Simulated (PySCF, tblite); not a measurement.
# C₂₂H₁₂N₆S₂: electronic excitations, NMR shifts, part 2 of 2

tblite 0.8.0 and PySCF 2.14.0. Atoms count from 0.

## 5. NMR shifts: GIAO KT3/pcSseg-1

The job: settings as JSON, then the geometry in Å.

```
{"job": {"kind": "nmr", "xc": "KT3", "basis": "pcSseg-1", "pop": false}, "charge": 0, "multiplicity": 1}
C      7.110247    -0.973578     1.198838
C      5.727764    -0.914587     1.195230
C      5.083265    -0.256188     0.145877
C      3.622974    -0.167013     0.091165
C      2.807063    -1.160908     0.589852
C      1.409919    -1.092334     0.547612
C      0.728063    -0.027665    -0.006746
C     -0.727651     0.019844    -0.059176
C     -1.406418     0.686606    -1.059451
C     -2.803466     0.726134    -1.134878
C     -3.622788     0.112359    -0.210473
C     -5.082782     0.165097    -0.305221
C     -5.731045     1.277605    -0.845459
C     -7.112969     1.278297    -0.914584
N     -7.867857     0.273993    -0.502133
C     -7.257406    -0.781441     0.010039
C     -5.883145    -0.889437     0.135001
C     -2.969655    -0.575372     0.841247
N     -3.540755    -1.212320     1.864367
S     -2.396172    -1.808092     2.817674
N     -1.116731    -1.300396     1.989704
C     -1.530293    -0.626594     0.915739
C      1.526812     1.020584    -0.531523
N      1.108708     2.161004    -1.082112
S      2.384825     3.050821    -1.481952
N      3.533173     2.044277    -0.990067
C      2.966203     0.951298    -0.477676
C      5.887739     0.306426    -0.845483
C      7.262179     0.180138    -0.741310
N      7.869155    -0.443766     0.254324
H      7.641595    -1.469461     2.001102
H      5.162841    -1.350572     2.004723
H      3.259378    -2.047102     1.009444
H      0.843080    -1.912937     0.956773
H     -0.836065     1.190617    -1.822871
H     -3.252319     1.240584    -1.971691
H     -5.170931     2.135849    -1.182851
H     -7.646149     2.127984    -1.321501
H     -7.906690    -1.582821     0.338024
H     -5.437408    -1.771311     0.564182
H      5.444062     0.829372    -1.676399
H      7.915481     0.600925    -1.494682
```

Level: GIAO KT3/pcSseg-1 NMR shielding, non-relativistic, gas phase.

What it wrote:

```text
start: PBE on a coarse grid of 38730 points
cycle   1  E = -1968.0529963525  dE =  5.869e+00  |g| = 9.647e-01  |ddm| = 7.911e+00
cycle   2  E = -1967.4340165400  dE =  6.190e-01  |g| = 1.763e+00  |ddm| = 4.015e+00
cycle   3  E = -1968.2563203677  dE = -8.223e-01  |g| = 4.103e-01  |ddm| = 2.907e+00
cycle   4  E = -1968.2906213288  dE = -3.430e-02  |g| = 2.508e-01  |ddm| = 8.888e-01
cycle   5  E = -1968.3012652414  dE = -1.064e-02  |g| = 1.619e-01  |ddm| = 4.113e-01
cycle   6  E = -1968.3072952114  dE = -6.030e-03  |g| = 4.946e-02  |ddm| = 2.115e-01
cycle   7  E = -1968.3077922707  dE = -4.971e-04  |g| = 1.747e-02  |ddm| = 6.886e-02
cycle   8  E = -1968.3078595468  dE = -6.728e-05  |g| = 4.956e-03  |ddm| = 2.645e-02
final grid: 358824 points
cycle   9  E = -1994.8431712495  dE = -7.210e-02  |g| = 2.038e-01  |ddm| = 1.198e+00
cycle  10  E = -1994.8245004295  dE =  1.867e-02  |g| = 2.942e-01  |ddm| = 5.245e-01
cycle  11  E = -1994.8398975506  dE = -1.540e-02  |g| = 1.581e-01  |ddm| = 5.841e-01
cycle  12  E = -1994.8471088968  dE = -7.211e-03  |g| = 4.886e-02  |ddm| = 2.603e-01
cycle  13  E = -1994.8476779163  dE = -5.690e-04  |g| = 1.756e-02  |ddm| = 7.188e-02
cycle  14  E = -1994.8477527941  dE = -7.488e-05  |g| = 3.746e-03  |ddm| = 2.537e-02
cycle  15  E = -1994.8477589308  dE = -6.137e-06  |g| = 1.530e-03  |ddm| = 5.423e-03
cycle  16  E = -1994.8477583248  dE =  6.060e-07  |g| = 6.425e-04  |ddm| = 2.414e-03
cycle  17  E = -1994.8477580181  dE =  3.067e-07  |g| = 1.336e-04  |ddm| = 1.004e-03
cycle  18  E = -1994.8477577843  dE =  2.338e-07  |g| = 4.808e-05  |ddm| = 2.637e-04
converged SCF energy = -1994.8477577843

GIAO shielding tensors (ppm)
atom      isotropic    diamagn.    paramagn.     s11        s22        s33       span
  0 C       41.409     249.414    -208.005    -57.490     42.643    139.073    196.562
  1 C       69.665     247.959    -178.294    -23.781     67.864    164.911    188.692
  2 C       48.097     249.369    -201.272    -37.175     16.721    164.745    201.920
  3 C       58.248     260.874    -202.626    -12.632     33.277    154.098    166.730
  4 C       63.149     258.799    -195.650    -29.383     55.689    163.141    192.524
  5 C       57.770     256.977    -199.207    -31.757     40.010    165.056    196.813
  6 C       61.780     255.784    -194.004     -6.969     40.639    151.671    158.640
  7 C       61.750     255.798    -194.048     -7.041     40.643    151.646    158.687
  8 C       57.718     256.950    -199.232    -31.804     39.923    165.034    196.838
  9 C       63.140     258.741    -195.601    -29.356     55.674    163.102    192.458
 10 C       58.218     260.916    -202.698    -12.659     33.228    154.086    166.745
 11 C       48.147     249.360    -201.212    -37.028     16.722    164.748    201.776
 12 C       69.653     247.854    -178.201    -23.823     67.901    164.881    188.704
 13 C       41.394     249.443    -208.049    -57.587     42.713    139.056    196.643
 14 N      -67.146     332.342    -399.488   -353.610   -139.906    292.076    645.686
 15 C       41.693     249.511    -207.819    -55.971     41.323    139.726    195.696
 16 C       64.688     245.523    -180.835    -26.672     53.760    166.977    193.650
 17 C       39.662     269.878    -230.216    -13.442     10.449    121.981    135.423
 18 N      -84.808     334.623    -419.431   -336.995   -119.364    201.936    538.931
 19 S       35.423    1066.158   -1030.735   -132.512    112.864    125.917    258.429
 20 N      -81.962     330.270    -412.232   -330.506   -116.715    201.334    531.840
 21 C       39.410     254.294    -214.884    -14.596     10.854    121.972    136.569
 22 C       39.423     254.249    -214.826    -14.554     10.851    121.972    136.527
 23 N      -81.889     330.174    -412.063   -330.339   -116.699    201.372    531.711
 24 S       35.314    1066.175   -1030.861   -132.478    112.634    125.786    258.264
 25 N      -84.825     334.523    -419.347   -337.002   -119.376    201.903    538.905
 26 C       39.682     269.806    -230.124    -13.424     10.449    122.022    135.445
 27 C       64.688     245.495    -180.807    -26.653     53.738    166.979    193.632
 28 C       41.695     249.431    -207.736    -55.927     41.289    139.725    195.653
 29 N      -67.175     332.363    -399.538   -353.460   -140.117    292.052    645.512
 30 H       22.857      24.105      -1.247     18.480     22.642     27.451      8.971
 31 H       24.318      35.893     -11.575     19.546     23.306     30.101     10.554
 32 H       23.586      37.216     -13.631     17.807     23.669     29.281     11.473
 33 H       22.051      39.044     -16.993     13.404     22.848     29.901     16.498
 34 H       22.044      39.047     -17.003     13.385     22.846     29.901     16.516
 35 H       23.583      37.198     -13.615     17.805     23.669     29.274     11.470
 36 H       24.322      35.874     -11.552     19.552     23.310     30.105     10.552
 37 H       22.858      24.062      -1.205     18.484     22.631     27.458      8.974
 38 H       22.855      23.959      -1.104     18.536     22.585     27.443      8.906
 39 H       23.066      35.572     -12.506     15.932     23.273     29.993     14.061
 40 H       23.063      35.558     -12.494     15.926     23.274     29.991     14.065
 41 H       22.854      23.912      -1.058     18.533     22.595     27.433      8.900
```

Run time: 42 s. Hardware: 2 threads of Arm Neoverse V2, shared host; peak memory 1.3 GiB.

The references, computed at this level on geometries of the same kind, shield at (ppm): 1H TMS 31.76, 13C TMS 184.7, 15N NH3 264.4. Their shielding less the atom's gives the shift. The references are single molecules in the gas phase, so shifts against H2O, NH3, PH3, H3PO4 or CFCl3 are not on the usual liquid scales and can be off by tens of ppm. Atoms listed in one row are averaged.

```tsv
atoms	environment	σ (ppm)	δ (ppm)
C21, C22	ring-fusion aromatic carbon	39.4	145.3
C17, C26	ring-fusion aromatic carbon	39.7	145.0
C0, C13, C15, C28	aromatic CH next to a ring nitrogen	41.5	143.2
C2, C11	substituted aromatic carbon	48.1	136.6
C5, C8	aromatic CH	57.7	127.0
C3, C10	substituted aromatic carbon	58.2	126.5
C6, C7	substituted aromatic carbon	61.8	123.0
C4, C9	aromatic CH	63.1	121.6
C1, C12, C16, C27	aromatic CH	67.2	117.5
H33, H34	hydrogen on an aromatic CH	22.05	9.71
H30, H37, H38, H41	hydrogen on an aromatic CH next to a ring nitrogen	22.86	8.90
H32, H35	hydrogen on an aromatic CH	23.58	8.18
H31, H36, H39, H40	hydrogen on an aromatic CH	23.69	8.07
N18, N25	pyridine-type nitrogen of an azole	-84.8	349.2
N20, N23	pyridine-type nitrogen of an azole	-81.9	346.3
N14, N29	pyridine-type ring nitrogen	-67.2	331.6
S19, S24	aromatic ring sulfur	35	–
```

Ring of atoms C0, C1, C2, C27, C28, N29: NICS(0) -6.3, NICS(1) -9.7, NICS(1)zz -24.0 ppm (means of both faces).

Ring of atoms C3, C4, C5, C6, C22, C26: NICS(0) -4.4, NICS(1) -7.7, NICS(1)zz -17.3 ppm (means of both faces).

Ring of atoms C17, N18, S19, N20, C21: NICS(0) -15.7, NICS(1) -14.2, NICS(1)zz -36.0 ppm (means of both faces).

## 6. Summary of results

The summary covers parts 1 to 2.

| quantity | value |
| --- | --- |
| strongest single infrared mode (GFN2-xTB) | 1578 cm⁻¹, 352 km/mol |
| zero-point energy (GFN2-xTB) | 181.3 kcal/mol |
| lowest singlet (PBE0/6-31G*) | 2.78 eV (445 nm), f = 0.636 |
| lowest triplet | 1.87 eV |
| vertical ionisation energy (ΔSCF) | 7.38 eV |
| 13C shifts against TMS (KT3/pcSseg-1, means over atoms taken as alike) | 145.3, 145.0, 143.2, 136.6, 127.0, 126.5, 123.0, 121.6, 117.5 ppm |
| 1H shifts against TMS (KT3/pcSseg-1, means over atoms taken as alike) | 9.71, 8.90, 8.18, 8.07 ppm |
| 15N shifts against NH3 (KT3/pcSseg-1, means over atoms taken as alike) | 349.2, 346.3, 331.6 ppm |
| shieldings of S (KT3/pcSseg-1, a mean where the table joins atoms) | S19 35.4 ppm |

No mode is imaginary among the 120: a minimum at this level. Unscaled tight-binding wavenumbers are off by several per cent, some by more. Its intensities can rank the bands wrongly. The lowest singlet, at 2.78 eV, is HOMO→LUMO 0.98 and is bright. State 1 absorbs in the visible (445 nm). The lowest triplet lies 0.92 eV below the lowest singlet (triplets in Tamm-Dancoff, singlets in full TDDFT). ΔSCF puts the ionisation energy at 7.38 eV, 1.12 eV above −ε(HOMO). At KT3/pcSseg-1: The widest tensor belongs to N14, N29: span 646 ppm, with a paramagnetic part of -400 ppm. NICS(1)zz of -24 ppm above the planar ring from C0 marks a diatropic (aromatic) ring current. NICS(1)zz of -17 ppm above the planar ring from C3 marks a diatropic (aromatic) ring current. NICS(1)zz of -36 ppm above the planar ring from C17 marks a diatropic (aromatic) ring current.
